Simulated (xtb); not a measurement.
# CH4F2InN (SMILES C[NH][In]([F])[F]) at GFN1-xTB

What is the vertical ionisation energy of CH4F2InN at GFN1-xTB? 

The calculation is run with xtb 6.7.1.

20 further runs of the same task are left out: 20 set aside as unsound or not needed.

### 1 The molecule

CH4F2InN has 9 atoms, charge 0, and is taken as a singlet. As SMILES, `C[NH][In]([F])[F]`. The shape comes from GFN2-xTB, which is rough for such elements, and wasn't checked as a minimum.

Bond lengths: C1–N2 1.441 Å, N2–In3 2.140 Å, In3–F4 1.997 Å, In3–F5 1.992 Å, C1–H6 1.090 Å, C1–H7 1.097 Å, C1–H8 1.095 Å, N2–H9 1.019 Å. Some angles: C1–N2–In3 112.7°, N2–In3–F4 114.6°, N2–In3–F5 127.6°, F4–In3–F5 117.3°, C1–N2–H9 109.9°, In3–N2–H9 104.3°, N2–C1–H6 109.2°, N2–C1–H7 114.9°, N2–C1–H8 106.9°, H6–C1–H7 109.2°.

### 2 Energy and forces at GFN1-xTB

Contents of xtb.inp:

```
$chrg 0
$spin 0
$end
```

Contents of struc.xyz:

```xyz
9

C     -0.49695000    -1.12670000     0.52054000
N     -0.01077000     0.17749000     0.89545000
In     0.46921000     1.39579000    -0.79664000
F     -0.00312000     0.59188000    -2.56231000
F      1.11308000     3.28095000    -0.79392000
H     -1.37175000    -1.01278000    -0.12036000
H      0.23802000    -1.76576000     0.01645000
H     -0.80812000    -1.62781000     1.44265000
H      0.87040000     0.08694000     1.39814000
```

Started as:

```
xtb --gfn 1 --input xtb.inp --grad -- struc.xyz > struc.out 2> xtb.err
```

Output:

```text
* xtb version 6.7.1
[...]
          :  # basis functions                  34          :
[...]
          :  # electrons                        30          :
[...]
          :  Hamiltonian                  GFN1-xTB          :
[...]
          :  net charge                          0          :
          :  unpaired electrons                  0          :
[...]
   *** convergence criteria satisfied after 12 iterations ***
[...]
         ::                     SUMMARY                     ::
         :::::::::::::::::::::::::::::::::::::::::::::::::::::
         :: total energy             -19.280984111274 Eh    ::
         :: gradient norm              0.021104512118 Eh/a0 ::
         :: HOMO-LUMO gap              2.569534820069 eV    ::
         ::.................................................::
         :: SCC energy               -19.361448069834 Eh    ::
         :: -> electrostatic           0.074144200180 Eh    ::
         :: repulsion energy           0.082716302550 Eh    ::
         :: dispersion energy         -0.002252343990 Eh    ::
         :: halogen bond corr.         0.000000000000 Eh    ::
         :: add. restraining           0.000000000000 Eh    ::
         :: total charge              -0.000000000000 e     ::
         :::::::::::::::::::::::::::::::::::::::::::::::::::::
[...]
        15        2.0000           -0.4234607             -11.5230 (HOMO)
        16                         -0.3290320              -8.9534 (LUMO)
[...]
     #   Z sym  total        # sym  WBO       # sym  WBO       # sym  WBO
 ---------------------------------------------------------------------------
     1   6      3.971 --     2      1.005     6      0.986     7      0.983
                             8      0.973
     2   7      3.092 --     1      1.005     9      0.941     3      0.655
                             4      0.235     5      0.233
     3  49      2.045 --     5      0.681     4      0.676     2      0.655
     4   9      1.040 --     3      0.676     2      0.235     5      0.114
     5   9      1.041 --     3      0.681     2      0.233     4      0.114
     6   1      1.008 --     1      0.986
     7   1      1.006 --     1      0.983
     8   1      1.003 --     1      0.973
     9   1      0.972 --     2      0.941
 ---------------------------------------------------------------------------
[...]
          | TOTAL ENERGY              -19.280984111274 Eh   |
          | GRADIENT NORM               0.021104512118 Eh/α |
          | HOMO-LUMO GAP               2.569534820069 eV   |
           -------------------------------------------------
[...]
```

Standard error:

```text
normal termination of xtb
```

It took 0.021 s on 1 thread of Arm Neoverse V2, shared host.

### 3 The doublet cation

Contents of .CHRG:

```
1
```

Contents of .UHF:

```
1
```

Contents of mol.xyz:

```xyz
9

C     -0.49695000    -1.12670000     0.52054000
N     -0.01077000     0.17749000     0.89545000
In     0.46921000     1.39579000    -0.79664000
F     -0.00312000     0.59188000    -2.56231000
F      1.11308000     3.28095000    -0.79392000
H     -1.37175000    -1.01278000    -0.12036000
H      0.23802000    -1.76576000     0.01645000
H     -0.80812000    -1.62781000     1.44265000
H      0.87040000     0.08694000     1.39814000
```

Started as:

```
xtb mol.xyz --json --gfn 1 --grad | tee mol.out
```

Output:

```text
* xtb version 6.7.1
[...]
          :  # basis functions                  34          :
[...]
          :  # electrons                        29          :
[...]
          :  Hamiltonian                  GFN1-xTB          :
[...]
          :  net charge                          1          :
          :  unpaired electrons                  1          :
[...]
   *** convergence criteria satisfied after 14 iterations ***
[...]
         ::                     SUMMARY                     ::
         :::::::::::::::::::::::::::::::::::::::::::::::::::::
         :: total energy             -18.743561107161 Eh    ::
         :: gradient norm              0.059042454768 Eh/a0 ::
         :: HOMO-LUMO gap              2.915163161951 eV    ::
         ::.................................................::
         :: SCC energy               -18.824025065721 Eh    ::
         :: -> electrostatic           0.131860470708 Eh    ::
         :: repulsion energy           0.082716302550 Eh    ::
         :: dispersion energy         -0.002252343990 Eh    ::
         :: halogen bond corr.         0.000000000000 Eh    ::
         :: add. restraining           0.000000000000 Eh    ::
         :: total charge               1.000000000000 e     ::
         :::::::::::::::::::::::::::::::::::::::::::::::::::::
[...]
        15        1.0000           -0.6516499             -17.7323 (HOMO)
        16                         -0.5445196             -14.8171 (LUMO)
[...]
     #   Z sym  total        # sym  WBO       # sym  WBO       # sym  WBO
 ---------------------------------------------------------------------------
     1   6      3.934 --     2      1.120     6      0.982     7      0.902
                             8      0.890
     2   7      3.002 --     1      1.120     9      0.920     3      0.522
                             5      0.165     4      0.161
     3  49      1.995 --     5      0.740     4      0.719     2      0.522
     4   9      1.161 --     3      0.719     5      0.242     2      0.161
     5   9      1.175 --     3      0.740     4      0.242     2      0.165
     6   1      0.997 --     1      0.982
     7   1      0.983 --     1      0.902
     8   1      0.976 --     1      0.890
     9   1      0.945 --     2      0.920
 ---------------------------------------------------------------------------
[...]
          | TOTAL ENERGY              -18.743561107161 Eh   |
          | GRADIENT NORM               0.059042454768 Eh/α |
          | HOMO-LUMO GAP               2.915163161951 eV   |
           -------------------------------------------------
[...]
```

Standard error:

```text
normal termination of xtb
```

Wall time 0.021 s (1 thread of Arm Neoverse V2, shared host).

### 4 Results

Level: GFN1-xTB.

| quantity | value |
| --- | --- |
| singlet CH4F2InN: total energy | -19.28098 Eh |
| singlet CH4F2InN: dipole moment | 5.62 D |
| singlet CH4F2InN: HOMO energy | -11.52 eV |
| singlet CH4F2InN: LUMO energy | -8.95 eV |
| singlet CH4F2InN: HOMO–LUMO gap | 2.57 eV |
| singlet CH4F2InN: dispersion energy | -5.91 kJ/mol |
| singlet CH4F2InN: largest force on an atom | 0.691 eV/Å |
| doublet cation: total energy | -18.74356 Eh |
| doublet cation: HOMO energy (partly filled) | -17.73 eV |
| doublet cation: LUMO energy | -14.82 eV |
| doublet cation: dispersion energy | -5.91 kJ/mol |
| doublet cation: largest force on an atom | 1.697 eV/Å |
| vertical ionisation energy (to the doublet cation) | 14.624 eV |

In words: The vertical ionisation energy comes to 14.62 eV (1411 kJ/mol). The largest force (singlet CH4F2InN) is 0.69 eV/Å: the shape isn't a stationary point for this species at this level. xTB total energies overstate such differences by several eV unless an empirical shift is taken off; none is applied here.
